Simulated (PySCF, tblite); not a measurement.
# SiH3Cl: bond homolysis, part 2 of 2

tblite 0.8.0 and PySCF 2.14.0. Atoms count from 0. Earlier steps stand in the parts before.

## (16) Single point (Cl radical): wavefunction

Geometry: atom.

The job: settings as JSON, then the geometry in Å.

```
{"job": {"kind": "sp", "xc": "CCSD(T)", "basis": "ma-def2-TZVP", "grid": 2}, "charge": 0, "multiplicity": 2}
Cl     0.000000     0.000000     0.000000
```

With the program's defaults for keys left out, this is: wavefunction single point, frozen core, gas phase.

What it wrote:

```text
final grid: 11752 points
cycle   1  E = -459.4677274993  dE = -2.092e-01  |g| = 1.199e-01  |ddm| = 5.076e-01
cycle   2  E = -459.4759051866  dE = -8.178e-03  |g| = 4.094e-02  |ddm| = 8.305e-02
cycle   3  E = -459.4769297197  dE = -1.025e-03  |g| = 1.392e-02  |ddm| = 3.900e-02
cycle   4  E = -459.4770638514  dE = -1.341e-04  |g| = 2.569e-03  |ddm| = 1.263e-02
cycle   5  E = -459.4770695735  dE = -5.722e-06  |g| = 3.861e-04  |ddm| = 3.375e-03
cycle   6  E = -459.4770697177  dE = -1.442e-07  |g| = 9.146e-05  |ddm| = 6.279e-04
cycle   7  E = -459.4770697271  dE = -9.344e-09  |g| = 1.547e-05  |ddm| = 1.936e-04
converged SCF energy = -459.4770697271
E(HF, exact integrals) = -459.4770653578
E(MP2) = -459.6327511913
E(CCSD) = -459.6569135129
E(CCSD(T)) = -459.6626529103
T1 diagnostic = 0.0102
```

It took 0.87 s on 1 thread of Arm Neoverse V1, shared host.

## (17) Bond homolysis: CCSD(T)/ma-def2-TZVP

This step combines the energies above: geometries from PBE0-D3(BJ)/def2-SVP, zero-point and thermal terms from PBE0-D3(BJ)/def2-SVP.

The job: settings as JSON, then the geometry in Å.

```
{"job": {"kind": "bd", "cap": 8, "geom": {"xc": "PBE0", "basis": "def2-SVP", "d3": "d3bj", "grid": 1}, "hess": 1, "level": {"xc": "CCSD(T)", "basis": "ma-def2-TZVP"}}, "charge": 0, "multiplicity": 1}
Si    -0.114281    -0.003291    -0.013319
Cl     1.949142     0.105021     0.062185
H     -0.507629    -1.022164    -1.025343
H     -0.652540     1.330985    -0.396695
H     -0.625054    -0.394153     1.329544
```

Output (the driver's rows laid out field by field):

```text
homolysis bond by bond, CCSD(T)/ma-def2-TZVP // PBE0-D3(BJ)/def2-SVP

row 1
  atoms                   0 2
  elements                Si H
  length                  1.489
  fragments               formula ClH2Si, charge 0, multiplicity 2, smiles [SiH2]Cl, kept yes, pieces 1, point_group Cs, largest_spin Si 0.907; formula H, charge 0, multiplicity 2, smiles [H], kept yes, pieces 1
  electronic              392.3
  zero_kelvin             366.95
  enthalpy                372.87
  free_energy             335.26

row 2
  atoms                   0 1
  elements                Si Cl
  length                  2.0676
  fragments               formula H3Si, charge 0, multiplicity 2, smiles [SiH3], kept yes, pieces 1, point_group C3v, largest_spin Si 1.017; formula Cl, charge 0, multiplicity 2, smiles [Cl], kept yes, pieces 1
  electronic              447.73
  zero_kelvin             434.44
  enthalpy                439.63
  free_energy             399.5
```

It took 77 s on 1 thread of Arm Neoverse V1, shared host.

Some single points behind these values are not shown above.

Dissociation energies (kJ/mol, gas phase, 298 K for the thermal columns):

| bond | fragments | electronic | enthalpy | free energy |
| --- | --- | --- | --- | --- |
| Si0–H2 | [SiH2]Cl + [H] | 392.3 | 372.9 | 335.3 |
| Si0–Cl1 | [SiH3] + [Cl] | 447.7 | 439.6 | 399.5 |

## (18) Single point (SiH₃Cl): wavefunction

Geometry: PBE0-D3(BJ)/def2-SVP.

The job: settings as JSON, then the geometry in Å.

```
{"job": {"kind": "sp", "xc": "MP2", "basis": "ma-def2-TZVP", "grid": 2}, "charge": 0, "multiplicity": 1}
Si    -0.114281    -0.003291    -0.013319
Cl     1.949142     0.105021     0.062185
H     -0.507629    -1.022164    -1.025343
H     -0.652540     1.330985    -0.396695
H     -0.625054    -0.394153     1.329544
```

Method: wavefunction single point, frozen core, gas phase.

What it wrote:

```text
final grid: 39792 points
cycle   1  E = -750.2136780162  dE = -1.662e-01  |g| = 2.903e-01  |ddm| = 1.460e+00
cycle   2  E = -750.2434146141  dE = -2.974e-02  |g| = 1.209e-01  |ddm| = 3.403e-01
cycle   3  E = -750.2473391304  dE = -3.925e-03  |g| = 2.763e-02  |ddm| = 1.118e-01
cycle   4  E = -750.2477120446  dE = -3.729e-04  |g| = 5.394e-03  |ddm| = 3.777e-02
cycle   5  E = -750.2477284266  dE = -1.638e-05  |g| = 1.148e-03  |ddm| = 7.931e-03
cycle   6  E = -750.2477294297  dE = -1.003e-06  |g| = 3.451e-04  |ddm| = 2.256e-03
cycle   7  E = -750.2477295232  dE = -9.348e-08  |g| = 8.420e-05  |ddm| = 8.030e-04
cycle   8  E = -750.2477295289  dE = -5.689e-09  |g| = 2.131e-05  |ddm| = 2.227e-04
converged SCF energy = -750.2477295289
E(HF, exact integrals) = -750.2477770485
E(MP2) = -750.5553687005
```

It took 1.5 s on 1 thread of Arm Neoverse V1, shared host.

## (19) Single point (SiH₂Cl radical): wavefunction

Geometry: PBE0-D3(BJ)/def2-SVP.

The job: settings as JSON, then the geometry in Å.

```
{"job": {"kind": "sp", "xc": "MP2", "basis": "ma-def2-TZVP", "grid": 2}, "charge": 0, "multiplicity": 2}
Si    -0.106882     0.004537    -0.021257
Cl     1.958871     0.104064     0.045052
H     -0.645438     1.342268    -0.417080
H     -0.617364    -0.399688     1.324925
```

With the program's defaults for keys left out, this is: wavefunction single point, frozen core, gas phase.

What it wrote:

```text
final grid: 34416 points
cycle   1  E = -749.5813223078  dE = -1.069e-01  |g| = 2.098e-01  |ddm| = 1.077e+00
cycle   2  E = -749.6181769793  dE = -3.685e-02  |g| = 9.492e-02  |ddm| = 3.452e-01
cycle   3  E = -749.6242399567  dE = -6.063e-03  |g| = 2.970e-02  |ddm| = 1.010e-01
cycle   4  E = -749.6256958538  dE = -1.456e-03  |g| = 9.106e-03  |ddm| = 6.735e-02
cycle   5  E = -749.6258722256  dE = -1.764e-04  |g| = 3.209e-03  |ddm| = 2.336e-02
cycle   6  E = -749.6258964578  dE = -2.423e-05  |g| = 1.330e-03  |ddm| = 7.531e-03
cycle   7  E = -749.6259007916  dE = -4.334e-06  |g| = 5.371e-04  |ddm| = 3.237e-03
cycle   8  E = -749.6259015235  dE = -7.319e-07  |g| = 1.605e-04  |ddm| = 1.524e-03
cycle   9  E = -749.6259015844  dE = -6.084e-08  |g| = 6.320e-05  |ddm| = 4.582e-04
cycle  10  E = -749.6259015948  dE = -1.044e-08  |g| = 2.693e-05  |ddm| = 2.310e-04
cycle  11  E = -749.6259015968  dE = -1.952e-09  |g| = 9.421e-06  |ddm| = 1.160e-04
converged SCF energy = -749.6259015968
E(HF, exact integrals) = -749.6259473168
E(MP2) = -749.9101015291
```

It took 2.2 s on 1 thread of Arm Neoverse V1, shared host.

## (20) Single point (Cl radical): wavefunction

Geometry: atom.

The job: settings as JSON, then the geometry in Å.

```
{"job": {"kind": "sp", "xc": "MP2", "basis": "ma-def2-TZVP", "grid": 2}, "charge": 0, "multiplicity": 2}
Cl     0.000000     0.000000     0.000000
```

Method: wavefunction single point, frozen core, gas phase.

What it wrote:

```text
final grid: 11752 points
cycle   1  E = -459.4677274993  dE = -2.092e-01  |g| = 1.199e-01  |ddm| = 5.076e-01
cycle   2  E = -459.4759051866  dE = -8.178e-03  |g| = 4.094e-02  |ddm| = 8.305e-02
cycle   3  E = -459.4769297197  dE = -1.025e-03  |g| = 1.392e-02  |ddm| = 3.900e-02
cycle   4  E = -459.4770638514  dE = -1.341e-04  |g| = 2.569e-03  |ddm| = 1.263e-02
cycle   5  E = -459.4770695735  dE = -5.722e-06  |g| = 3.861e-04  |ddm| = 3.375e-03
cycle   6  E = -459.4770697177  dE = -1.442e-07  |g| = 9.146e-05  |ddm| = 6.279e-04
cycle   7  E = -459.4770697271  dE = -9.344e-09  |g| = 1.547e-05  |ddm| = 1.936e-04
converged SCF energy = -459.4770697271
E(HF, exact integrals) = -459.4770653578
E(MP2) = -459.6327511963
```

It took 0.14 s on 1 thread of Arm Neoverse V1, shared host.

## (21) Bond homolysis: MP2/ma-def2-TZVP

This step combines the energies above: geometries from PBE0-D3(BJ)/def2-SVP, zero-point and thermal terms from PBE0-D3(BJ)/def2-SVP.

The job: settings as JSON, then the geometry in Å.

```
{"job": {"kind": "bd", "cap": 8, "geom": {"xc": "PBE0", "basis": "def2-SVP", "d3": "d3bj", "grid": 1}, "hess": 1, "level": {"xc": "MP2", "basis": "ma-def2-TZVP"}}, "charge": 0, "multiplicity": 1}
Si    -0.114281    -0.003291    -0.013319
Cl     1.949142     0.105021     0.062185
H     -0.507629    -1.022164    -1.025343
H     -0.652540     1.330985    -0.396695
H     -0.625054    -0.394153     1.329544
```

Output (the driver's rows laid out field by field):

```text
homolysis bond by bond, MP2/ma-def2-TZVP // PBE0-D3(BJ)/def2-SVP

row 1
  atoms                   0 2
  elements                Si H
  length                  1.489
  fragments               formula ClH2Si, charge 0, multiplicity 2, smiles [SiH2]Cl, kept yes, pieces 1, point_group Cs, largest_spin Si 0.907; formula H, charge 0, multiplicity 2, smiles [H], kept yes, pieces 1
  electronic              381.9
  zero_kelvin             356.55
  enthalpy                362.48
  free_energy             324.86

row 2
  atoms                   0 1
  elements                Si Cl
  length                  2.0676
  fragments               formula H3Si, charge 0, multiplicity 2, smiles [SiH3], kept yes, pieces 1, point_group C3v, largest_spin Si 1.017; formula Cl, charge 0, multiplicity 2, smiles [Cl], kept yes, pieces 1
  electronic              469.52
  zero_kelvin             456.22
  enthalpy                461.42
  free_energy             421.28
```

It took 4.5 s on 1 thread of Arm Neoverse V1, shared host.

Some single points behind these values are not shown above.

Dissociation energies (kJ/mol, gas phase, 298 K for the thermal columns):

| bond | fragments | electronic | enthalpy | free energy |
| --- | --- | --- | --- | --- |
| Si0–H2 | [SiH2]Cl + [H] | 381.9 | 362.5 | 324.9 |
| Si0–Cl1 | [SiH3] + [Cl] | 469.5 | 461.4 | 421.3 |

## (22) Single point (SiH3Cl): HF/ma-def2-TZVP

Geometry: PBE0-D3(BJ)/def2-SVP.

The job: settings as JSON, then the geometry in Å.

```
{"job": {"kind": "sp", "xc": "HF", "basis": "ma-def2-TZVP", "grid": 2}, "charge": 0, "multiplicity": 1}
Si    -0.114281    -0.003291    -0.013319
Cl     1.949142     0.105021     0.062185
H     -0.507629    -1.022164    -1.025343
H     -0.652540     1.330985    -0.396695
H     -0.625054    -0.394153     1.329544
```

What it wrote:

```text
final grid: 39792 points
cycle   1  E = -750.2136780162  dE = -1.662e-01  |g| = 2.903e-01  |ddm| = 1.460e+00
cycle   2  E = -750.2434146141  dE = -2.974e-02  |g| = 1.209e-01  |ddm| = 3.403e-01
cycle   3  E = -750.2473391304  dE = -3.925e-03  |g| = 2.763e-02  |ddm| = 1.118e-01
cycle   4  E = -750.2477120446  dE = -3.729e-04  |g| = 5.394e-03  |ddm| = 3.777e-02
cycle   5  E = -750.2477284266  dE = -1.638e-05  |g| = 1.148e-03  |ddm| = 7.931e-03
cycle   6  E = -750.2477294297  dE = -1.003e-06  |g| = 3.451e-04  |ddm| = 2.256e-03
cycle   7  E = -750.2477295232  dE = -9.348e-08  |g| = 8.420e-05  |ddm| = 8.030e-04
cycle   8  E = -750.2477295289  dE = -5.689e-09  |g| = 2.131e-05  |ddm| = 2.227e-04
converged SCF energy = -750.2477295289
```

It took 0.33 s on 1 thread of Arm Neoverse V1, shared host.

## (23) Single point (SiH2Cl radical): HF/ma-def2-TZVP

Geometry: PBE0-D3(BJ)/def2-SVP.

The job: settings as JSON, then the geometry in Å.

```
{"job": {"kind": "sp", "xc": "HF", "basis": "ma-def2-TZVP", "grid": 2}, "charge": 0, "multiplicity": 2}
Si    -0.106882     0.004537    -0.021257
Cl     1.958871     0.104064     0.045052
H     -0.645438     1.342268    -0.417080
H     -0.617364    -0.399688     1.324925
```

What it wrote:

```text
final grid: 34416 points
cycle   1  E = -749.5813223078  dE = -1.069e-01  |g| = 2.098e-01  |ddm| = 1.077e+00
cycle   2  E = -749.6181769793  dE = -3.685e-02  |g| = 9.492e-02  |ddm| = 3.452e-01
cycle   3  E = -749.6242399567  dE = -6.063e-03  |g| = 2.970e-02  |ddm| = 1.010e-01
cycle   4  E = -749.6256958538  dE = -1.456e-03  |g| = 9.106e-03  |ddm| = 6.735e-02
cycle   5  E = -749.6258722256  dE = -1.764e-04  |g| = 3.209e-03  |ddm| = 2.336e-02
cycle   6  E = -749.6258964578  dE = -2.423e-05  |g| = 1.330e-03  |ddm| = 7.531e-03
cycle   7  E = -749.6259007916  dE = -4.334e-06  |g| = 5.371e-04  |ddm| = 3.237e-03
cycle   8  E = -749.6259015235  dE = -7.319e-07  |g| = 1.605e-04  |ddm| = 1.524e-03
cycle   9  E = -749.6259015844  dE = -6.084e-08  |g| = 6.320e-05  |ddm| = 4.582e-04
cycle  10  E = -749.6259015948  dE = -1.044e-08  |g| = 2.693e-05  |ddm| = 2.310e-04
cycle  11  E = -749.6259015968  dE = -1.952e-09  |g| = 9.421e-06  |ddm| = 1.160e-04
converged SCF energy = -749.6259015968
```

Wall time 0.61 s (1 thread of Arm Neoverse V1, shared host).

## (24) Single point (Cl radical): HF/ma-def2-TZVP

Geometry: atom.

The job: settings as JSON, then the geometry in Å.

```
{"job": {"kind": "sp", "xc": "HF", "basis": "ma-def2-TZVP", "grid": 2}, "charge": 0, "multiplicity": 2}
Cl     0.000000     0.000000     0.000000
```

What it wrote:

```text
final grid: 11752 points
cycle   1  E = -459.4677274993  dE = -2.092e-01  |g| = 1.199e-01  |ddm| = 5.076e-01
cycle   2  E = -459.4759051866  dE = -8.178e-03  |g| = 4.094e-02  |ddm| = 8.305e-02
cycle   3  E = -459.4769297197  dE = -1.025e-03  |g| = 1.392e-02  |ddm| = 3.900e-02
cycle   4  E = -459.4770638514  dE = -1.341e-04  |g| = 2.569e-03  |ddm| = 1.263e-02
cycle   5  E = -459.4770695735  dE = -5.722e-06  |g| = 3.861e-04  |ddm| = 3.375e-03
cycle   6  E = -459.4770697177  dE = -1.442e-07  |g| = 9.146e-05  |ddm| = 6.279e-04
cycle   7  E = -459.4770697271  dE = -9.344e-09  |g| = 1.547e-05  |ddm| = 1.936e-04
converged SCF energy = -459.4770697271
```

Run time: 0.07 s. Hardware: 1 thread of Arm Neoverse V1, shared host.

## (25) Bond homolysis: HF/ma-def2-TZVP

This step combines the energies above: geometries from PBE0-D3(BJ)/def2-SVP, zero-point and thermal terms from PBE0-D3(BJ)/def2-SVP.

The job: settings as JSON, then the geometry in Å.

```
{"job": {"kind": "bd", "cap": 8, "geom": {"xc": "PBE0", "basis": "def2-SVP", "d3": "d3bj", "grid": 1}, "hess": 1, "level": {"xc": "HF", "basis": "ma-def2-TZVP"}}, "charge": 0, "multiplicity": 1}
Si    -0.114281    -0.003291    -0.013319
Cl     1.949142     0.105021     0.062185
H     -0.507629    -1.022164    -1.025343
H     -0.652540     1.330985    -0.396695
H     -0.625054    -0.394153     1.329544
```

Output (the driver's rows laid out field by field):

```text
homolysis bond by bond, HF/ma-def2-TZVP // PBE0-D3(BJ)/def2-SVP

row 1
  atoms                   0 2
  elements                Si H
  length                  1.489
  fragments               formula ClH2Si, charge 0, multiplicity 2, smiles [SiH2]Cl, kept yes, pieces 1, point_group Cs, largest_spin Si 0.907; formula H, charge 0, multiplicity 2, smiles [H], kept yes, pieces 1
  electronic              320.36
  zero_kelvin             295.01
  enthalpy                300.94
  free_energy             263.32

row 2
  atoms                   0 1
  elements                Si Cl
  length                  2.0676
  fragments               formula H3Si, charge 0, multiplicity 2, smiles [SiH3], kept yes, pieces 1, point_group C3v, largest_spin Si 1.017; formula Cl, charge 0, multiplicity 2, smiles [Cl], kept yes, pieces 1
  electronic              352.09
  zero_kelvin             338.79
  enthalpy                343.99
  free_energy             303.85
```

Wall time 1.4 s (1 thread of Arm Neoverse V1, shared host).

Some single points behind these values are not shown above.

Dissociation energies (kJ/mol, gas phase, 298 K for the thermal columns):

| bond | fragments | electronic | enthalpy | free energy |
| --- | --- | --- | --- | --- |
| Si0–H2 | [SiH2]Cl + [H] | 320.4 | 300.9 | 263.3 |
| Si0–Cl1 | [SiH3] + [Cl] | 352.1 | 344.0 | 303.9 |

## (26) Summary of results

This closing draws on all 2 parts.

| quantity | value |
| --- | --- |
| strongest single infrared mode (GFN2-xTB) | 778 cm⁻¹, 659 km/mol |
| zero-point energy (GFN2-xTB) | 15.5 kcal/mol |
| point group | C3v |
| rotational constants (main isotopes) | 84.21, 6.55, 6.55 GHz |
| bond enthalpy (ΔH), Si0–H2 (B3LYP-D3(BJ)/def2-TZVP) | 376.6 kJ/mol |
| bond enthalpy (ΔH), Si0–Cl1 (B3LYP-D3(BJ)/def2-TZVP) | 441.0 kJ/mol |
| bond enthalpy (ΔH), Si0–H2 (CCSD(T)/ma-def2-TZVP) | 372.9 kJ/mol |
| bond enthalpy (ΔH), Si0–Cl1 (CCSD(T)/ma-def2-TZVP) | 439.6 kJ/mol |
| bond enthalpy (ΔH), Si0–H2 (MP2/ma-def2-TZVP) | 362.5 kJ/mol |
| bond enthalpy (ΔH), Si0–Cl1 (MP2/ma-def2-TZVP) | 461.4 kJ/mol |
| bond enthalpy (ΔH), Si0–H2 (HF/ma-def2-TZVP) | 300.9 kJ/mol |
| bond enthalpy (ΔH), Si0–Cl1 (HF/ma-def2-TZVP) | 344.0 kJ/mol |

**Reading.** All 9 modes are real, so the xTB geometry is a minimum. The strongest single mode, at 778 cm⁻¹, has its largest shares on H3, H2 and H4 (the list is cut at 3 atoms). Unscaled tight-binding wavenumbers are off by several per cent, some by more. Its intensities can rank the bands wrongly. Relaxing lowered the energy by 0.067 eV in 3 steps; the close pair that moved most is Si0–Cl1, from 2.010 to 2.068 Å (PBE0/def2-SVP). At B3LYP-D3(BJ)/def2-TZVP the bond enthalpy (ΔH) runs from 376.6 kJ/mol (Si0–H2) to 441.0 kJ/mol (Si0–Cl1). At CCSD(T)/ma-def2-TZVP the bond enthalpy (ΔH) runs from 372.9 kJ/mol (Si0–H2) to 439.6 kJ/mol (Si0–Cl1). At MP2/ma-def2-TZVP the bond enthalpy (ΔH) runs from 362.5 kJ/mol (Si0–H2) to 461.4 kJ/mol (Si0–Cl1). At HF/ma-def2-TZVP the bond enthalpy (ΔH) runs from 300.9 kJ/mol (Si0–H2) to 344.0 kJ/mol (Si0–Cl1). Hartree-Fock lacks correlation, so its bond and fragment energies are far off.
